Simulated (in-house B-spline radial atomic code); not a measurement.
# Cn²⁺: excited configurations

Wanted: excitation energies of Cn²⁺ as differences of total energies (ΔSCF).

The numbers are computed with in-house B-spline radial atomic code version 1 (Dirac-Hartree-Fock, average of configuration, Fermi nucleus, basis-set limit), except any that are marked as measured or tabulated.

**1. What is computed**

```
element       : copernicium (Z = 112)
charge        : +2
electrons     : 110
configuration : [Rn] 5f14 6d9 7s1
Hamiltonian   : Dirac-Coulomb
nucleus       : Fermi, rms radius 6.072 fm
```

The outer shells:

[Rn] 5f14 6d9 7s1
```
[Rn] core
5f [↑↓][↑↓][↑↓][↑↓][↑↓][↑↓][↑↓]
6d [↑↓][↑↓][↑↓][↑↓][↑ ]
7s [↑ ]
```

The boxes draw the filling by Hund's rule, which heavy ions in jj coupling don't follow; these runs average over all states of the configuration.

The configuration is taken from the isoelectronic series, and need not be the lowest at this charge.

Settings, as recorded:

```ini
Z = 112
electrons = 110.0
configuration = [Rn] 5f14 6d9 7s1
hamiltonian = dirac
method = hf
spin_polarised = False
nucleus = fermi
rms_radius = 6.071585889341805
mass_number = 285
atomic_mass = 285.177227
speed_of_light = 137.035999084
```

This reference run was done before. Its total energy is -47326.984454 hartree, and its levels are (the highest eight at most):

| orbital | occupation | energy (eV) | <r> (bohr) |
| --- | --- | --- | --- |
| 6s1/2 | 2 | -176.37 | 0.9417 |
| 6p1/2 | 2 | -133.90 | 1.004 |
| 5f5/2 | 6 | -112.69 | 0.7021 |
| 5f7/2 | 8 | -106.11 | 0.7185 |
| 6p3/2 | 4 | -87.161 | 1.231 |
| 6d3/2 | 3.6 | -36.252 | 1.565 |
| 6d5/2 | 5.4 | -32.792 | 1.673 |
| 7s1/2 | 1 | -31.347 | 2.255 |

**2. Configuration [Xe] 4f14 5d10 5f14 6s2 6p5 6d8 7s1 7d1 9g1**

Changes to the settings of step 1:

```diff
@@ -2,3 +2,3 @@
 electrons = 110.0
-configuration = [Rn] 5f14 6d9 7s1
+configuration = [Xe] 4f14 5d10 5f14 6s2 6p5 6d8 7s1 7d1 9g1
 hamiltonian = dirac
```

The program writes no log. Results of the run, from its result record (rounded, main fields):

```text
status: converged
iterations: 10
energy [hartree]: {"total": -47322.2953716, "kinetic": 67448.0915951, "nuclear": -130817.677379, "coulomb": 16719.4185036, "exact_exchange": -672.128091388}
breit [hartree]: {"gaunt": 88.6844, "retardation": -8.970097, "frequency_dependence": -2.549965}
qed [hartree]: {"uehling": -30.97695, "wichmann_kroll": 1.957286}
recoil [hartree]: 0.04391856
orbitals [hartree, bohr; first row names the columns]:
  - ["name", "occ", "eps", "<r>"]
  - ["1s1/2", 2.0, -7072.5646, 0.009823]
  - ["2s1/2", 2.0, -1446.5789, 0.040267]
  - ["2p1/2", 2.0, -1407.43, 0.031272]
  - ["2p3/2", 4.0, -1008.8034, 0.044629]
  - ["3s1/2", 2.0, -392.50687, 0.10674]
  - ["3p1/2", 2.0, -373.6737, 0.098732]
  - ["3p3/2", 4.0, -276.68593, 0.12246]
  - ["3d3/2", 4.0, -247.58173, 0.1045]
  - ["3d5/2", 6.0, -231.09463, 0.11096]
  - ["4s1/2", 2.0, -115.13472, 0.22925]
  - ["4p1/2", 2.0, -105.92369, 0.22484]
  - ["4p3/2", 4.0, -78.064862, 0.26733]
  - ["4d3/2", 4.0, -63.774636, 0.2589]
  - ["4d5/2", 6.0, -59.251279, 0.27033]
  - ["5s1/2", 2.0, -31.735212, 0.45668]
  - ["5p1/2", 2.0, -27.563281, 0.46485]
  - ["5p3/2", 4.0, -19.674072, 0.54749]
  - ["4f5/2", 6.0, -40.51939, 0.24975]
  - ["4f7/2", 8.0, -39.205941, 0.25506]
  - ["5d3/2", 4.0, -13.527428, 0.57915]
  - ["5d5/2", 6.0, -12.385005, 0.60424]
  - ["5f5/2", 6.0, -4.9990418, 0.69844]
  - ["5f7/2", 8.0, -4.7590511, 0.71443]
  - ["6s1/2", 2.0, -7.256988, 0.93471]
  - ["6p1/2", 1.6667, -5.7186836, 0.99428]
  - ["6p3/2", 3.3333, -3.9686452, 1.2055]
  - ["6d3/2", 3.2, -2.024997, 1.4784]
  - ["6d5/2", 4.8, -1.876731, 1.5618]
  - ["7s1/2", 1.0, -1.6951645, 2.0789]
  - ["7d3/2", 0.4, -0.61572493, 4.0706]
  - ["7d5/2", 0.6, -0.59778177, 4.212]
  - ["9g7/2", 0.44444, -0.056387156, 36.488]
  - ["9g9/2", 0.55556, -0.056398812, 36.48]
sum_r [bohr^k]: {"-1": 1168.905, "1": 92.8713, "2": 1574.939}
energy_minus_base [hartree]: 4.68908267
```

Wall time 7.9 s (1 thread, shared host).

energy_minus_base is the energy less that of the reference run.

**3. Run with [Xe] 4f14 5d9 5f13 6s2 6p6 6d9 7s1 7g1 8d1**

Changes to the settings of step 2:

```diff
@@ -2,3 +2,3 @@
 electrons = 110.0
-configuration = [Xe] 4f14 5d10 5f14 6s2 6p5 6d8 7s1 7d1 9g1
+configuration = [Xe] 4f14 5d9 5f13 6s2 6p6 6d9 7s1 7g1 8d1
 hamiltonian = dirac
```

Main fields:

```text
status: converged
iterations: 14
energy [hartree]: {"total": -47311.2596541, "kinetic": 67442.2186422, "nuclear": -130728.959184, "coulomb": 16645.1080917, "exact_exchange": -669.627203763}
breit [hartree]: {"gaunt": 88.69265, "retardation": -8.970917, "frequency_dependence": -2.551618}
qed [hartree]: {"uehling": -30.98029, "wichmann_kroll": 1.957514}
recoil [hartree]: 0.04393092
orbitals [hartree, bohr; first row names the columns]:
  - ["name", "occ", "eps", "<r>"]
  - ["1s1/2", 2.0, -7073.3932, 0.009823]
  - ["2s1/2", 2.0, -1447.4552, 0.040267]
  - ["2p1/2", 2.0, -1408.2991, 0.031272]
  - ["2p3/2", 4.0, -1009.6823, 0.044629]
  - ["3s1/2", 2.0, -393.38276, 0.10673]
  - ["3p1/2", 2.0, -374.55119, 0.098728]
  - ["3p3/2", 4.0, -277.55639, 0.12245]
  - ["3d3/2", 4.0, -248.45277, 0.1045]
  - ["3d5/2", 6.0, -231.96484, 0.11095]
  - ["4s1/2", 2.0, -115.96766, 0.22921]
  - ["4p1/2", 2.0, -106.75631, 0.22479]
  - ["4p3/2", 4.0, -78.884839, 0.26723]
  - ["4d3/2", 4.0, -64.587772, 0.25909]
  - ["4d5/2", 6.0, -60.060921, 0.27054]
  - ["5s1/2", 2.0, -32.442351, 0.45533]
  - ["5p1/2", 2.0, -28.243285, 0.46286]
  - ["5p3/2", 4.0, -20.274994, 0.54402]
  - ["4f5/2", 6.0, -41.338567, 0.24981]
  - ["4f7/2", 8.0, -40.023901, 0.25512]
  - ["5d3/2", 3.6, -13.596438, 0.56153]
  - ["5d5/2", 5.4, -12.484752, 0.58695]
  - ["5f5/2", 5.5714, -5.5203926, 0.68471]
  - ["5f7/2", 7.4286, -5.2680912, 0.69933]
  - ["6s1/2", 2.0, -7.6889841, 0.92379]
  - ["6p1/2", 2.0, -6.0823874, 0.9793]
  - ["6p3/2", 4.0, -4.2370281, 1.1823]
  - ["6d3/2", 3.6, -2.7599165, 1.4417]
  - ["6d5/2", 5.4, -2.5467001, 1.521]
  - ["7s1/2", 1.0, -1.8051477, 2.0305]
  - ["7g7/2", 0.44444, -0.098148665, 19.567]
  - ["7g9/2", 0.55556, -0.098182706, 19.554]
  - ["8d3/2", 0.4, -0.3301768, 7.1933]
  - ["8d5/2", 0.6, -0.32219789, 7.3702]
sum_r [bohr^k]: {"-1": 1168.113, "1": 79.54415, "2": 545.6042}
energy_minus_base [hartree]: 15.7248001
```

Run time: 6.7 s. Hardware: 1 thread, shared host.

**4. Run with [Xe] 4f14 5d10 5f14 6s2 6p4 6d9 7s1 7g2**

Changes to the settings of step 3:

```diff
@@ -2,3 +2,3 @@
 electrons = 110.0
-configuration = [Xe] 4f14 5d9 5f13 6s2 6p6 6d9 7s1 7g1 8d1
+configuration = [Xe] 4f14 5d10 5f14 6s2 6p4 6d9 7s1 7g2
 hamiltonian = dirac
```

Main fields:

```text
status: converged
iterations: 9
energy [hartree]: {"total": -47319.317242, "kinetic": 67442.644778, "nuclear": -130780.47394, "coulomb": 16690.1563216, "exact_exchange": -671.644401161}
breit [hartree]: {"gaunt": 88.67054, "retardation": -8.968365, "frequency_dependence": -2.549131}
qed [hartree]: {"uehling": -30.97621, "wichmann_kroll": 1.95722}
recoil [hartree]: 0.04393054
orbitals [hartree, bohr; first row names the columns]:
  - ["name", "occ", "eps", "<r>"]
  - ["1s1/2", 2.0, -7072.8845, 0.0098229]
  - ["2s1/2", 2.0, -1446.873, 0.040266]
  - ["2p1/2", 2.0, -1407.727, 0.031272]
  - ["2p3/2", 4.0, -1009.0947, 0.044629]
  - ["3s1/2", 2.0, -392.79005, 0.10674]
  - ["3p1/2", 2.0, -373.95594, 0.098732]
  - ["3p3/2", 4.0, -276.96824, 0.12246]
  - ["3d3/2", 4.0, -247.86605, 0.1045]
  - ["3d5/2", 6.0, -231.37874, 0.11096]
  - ["4s1/2", 2.0, -115.41539, 0.22925]
  - ["4p1/2", 2.0, -106.20328, 0.22485]
  - ["4p3/2", 4.0, -78.344389, 0.26733]
  - ["4d3/2", 4.0, -64.057377, 0.25889]
  - ["4d5/2", 6.0, -59.534089, 0.27032]
  - ["5s1/2", 2.0, -32.010161, 0.4567]
  - ["5p1/2", 2.0, -27.837247, 0.46488]
  - ["5p3/2", 4.0, -19.946823, 0.5473]
  - ["4f5/2", 6.0, -40.801896, 0.24974]
  - ["4f7/2", 8.0, -39.488612, 0.25505]
  - ["5d3/2", 4.0, -13.801927, 0.57846]
  - ["5d5/2", 6.0, -12.660687, 0.60357]
  - ["5f5/2", 6.0, -5.2651695, 0.69655]
  - ["5f7/2", 8.0, -5.0261975, 0.71227]
  - ["6s1/2", 2.0, -7.4492466, 0.93164]
  - ["6p1/2", 1.3333, -5.9548073, 0.99192]
  - ["6p3/2", 2.6667, -4.2034654, 1.1999]
  - ["6d3/2", 3.6, -2.2064337, 1.4665]
  - ["6d5/2", 5.4, -2.0479954, 1.5487]
  - ["7s1/2", 1.0, -1.8584511, 2.0514]
  - ["7g7/2", 0.88889, -0.11198233, 17.128]
  - ["7g9/2", 1.1111, -0.11203592, 17.116]
sum_r [bohr^k]: {"-1": 1168.573, "1": 86.66636, "2": 715.2501}
energy_minus_base [hartree]: 7.66721227
```

Wall time 4.1 s (1 thread, shared host).

**5. Configuration [Xe] 4f14 5d10 5f14 6s2 6p5 6d8 6f2 7s1**

Changes to the settings of step 4:

```diff
@@ -2,3 +2,3 @@
 electrons = 110.0
-configuration = [Xe] 4f14 5d10 5f14 6s2 6p4 6d9 7s1 7g2
+configuration = [Xe] 4f14 5d10 5f14 6s2 6p5 6d8 6f2 7s1
 hamiltonian = dirac
```

Main fields:

```text
status: converged
iterations: 10
energy [hartree]: {"total": -47322.4842219, "kinetic": 67448.246753, "nuclear": -130842.152, "coulomb": 16743.58153, "exact_exchange": -672.160505168}
breit [hartree]: {"gaunt": 88.68375, "retardation": -8.969991, "frequency_dependence": -2.549957}
qed [hartree]: {"uehling": -30.97695, "wichmann_kroll": 1.957286}
recoil [hartree]: 0.04391795
orbitals [hartree, bohr; first row names the columns]:
  - ["name", "occ", "eps", "<r>"]
  - ["1s1/2", 2.0, -7072.3461, 0.009823]
  - ["2s1/2", 2.0, -1446.3598, 0.040267]
  - ["2p1/2", 2.0, -1407.2111, 0.031272]
  - ["2p3/2", 4.0, -1008.584, 0.044629]
  - ["3s1/2", 2.0, -392.28585, 0.10674]
  - ["3p1/2", 2.0, -373.45286, 0.098732]
  - ["3p3/2", 4.0, -276.46478, 0.12246]
  - ["3d3/2", 4.0, -247.36083, 0.1045]
  - ["3d5/2", 6.0, -230.87362, 0.11096]
  - ["4s1/2", 2.0, -114.91309, 0.22925]
  - ["4p1/2", 2.0, -105.70207, 0.22484]
  - ["4p3/2", 4.0, -77.843231, 0.26733]
  - ["4d3/2", 4.0, -63.55293, 0.2589]
  - ["4d5/2", 6.0, -59.029533, 0.27033]
  - ["5s1/2", 2.0, -31.513042, 0.45669]
  - ["5p1/2", 2.0, -27.341141, 0.46486]
  - ["5p3/2", 4.0, -19.452013, 0.54749]
  - ["4f5/2", 6.0, -40.297861, 0.24975]
  - ["4f7/2", 8.0, -38.984411, 0.25506]
  - ["5d3/2", 4.0, -13.305371, 0.57914]
  - ["5d5/2", 6.0, -12.16288, 0.60423]
  - ["5f5/2", 6.0, -4.7769626, 0.69827]
  - ["5f7/2", 8.0, -4.5369364, 0.71423]
  - ["6s1/2", 2.0, -7.032061, 0.9345]
  - ["6p1/2", 1.6667, -5.4928937, 0.99411]
  - ["6p3/2", 3.3333, -3.7413764, 1.2059]
  - ["6d3/2", 3.2, -1.8004471, 1.4844]
  - ["6d5/2", 4.8, -1.65283, 1.5702]
  - ["6f5/2", 0.85714, -0.34120891, 4.2901]
  - ["6f7/2", 1.1429, -0.34203268, 4.2841]
  - ["7s1/2", 1.0, -1.4762501, 2.093]
sum_r [bohr^k]: {"-1": 1169.124, "1": 60.87691, "2": 95.27886}
energy_minus_base [hartree]: 4.50023233
```

It took 2.3 s on 1 thread, shared host.

**6. The excitation energies**

| net move | configuration | energy above the reference (eV) | largest <r> (bohr) |
| --- | --- | --- | --- |
| 6d, 6p → 2×6f | [Xe] 4f14 5d10 5f14 6s2 6p5 6d8 6f2 7s1 | 122.46 | 4.29 |
| 6d, 6p → 7d, 9g | [Xe] 4f14 5d10 5f14 6s2 6p5 6d8 7s1 7d1 9g1 | 127.60 | 36.5 |
| 2×6p → 2×7g | [Xe] 4f14 5d10 5f14 6s2 6p4 6d9 7s1 7g2 | 208.64 | 17.1 |
| 5d, 5f → 7g, 8d | [Xe] 4f14 5d9 5f13 6s2 6p6 6d9 7s1 7g1 8d1 | 427.89 | 19.6 |

What this shows: At the bottom stands 6d, 6p → 2×6f (122.46 eV), at the top 5d, 5f → 7g, 8d (427.89 eV). 4 of them lie more than 2 % above the ionisation threshold that Koopmans' theorem gives (31.347 eV), where such states can decay by emitting an electron. Two partly filled shells share a symmetry and can mix in the average, which may lower the energy, for: 6d, 6p → 7d, 9g; 5d, 5f → 7g, 8d. These are averages over configurations, without correlation, not spectroscopic levels.
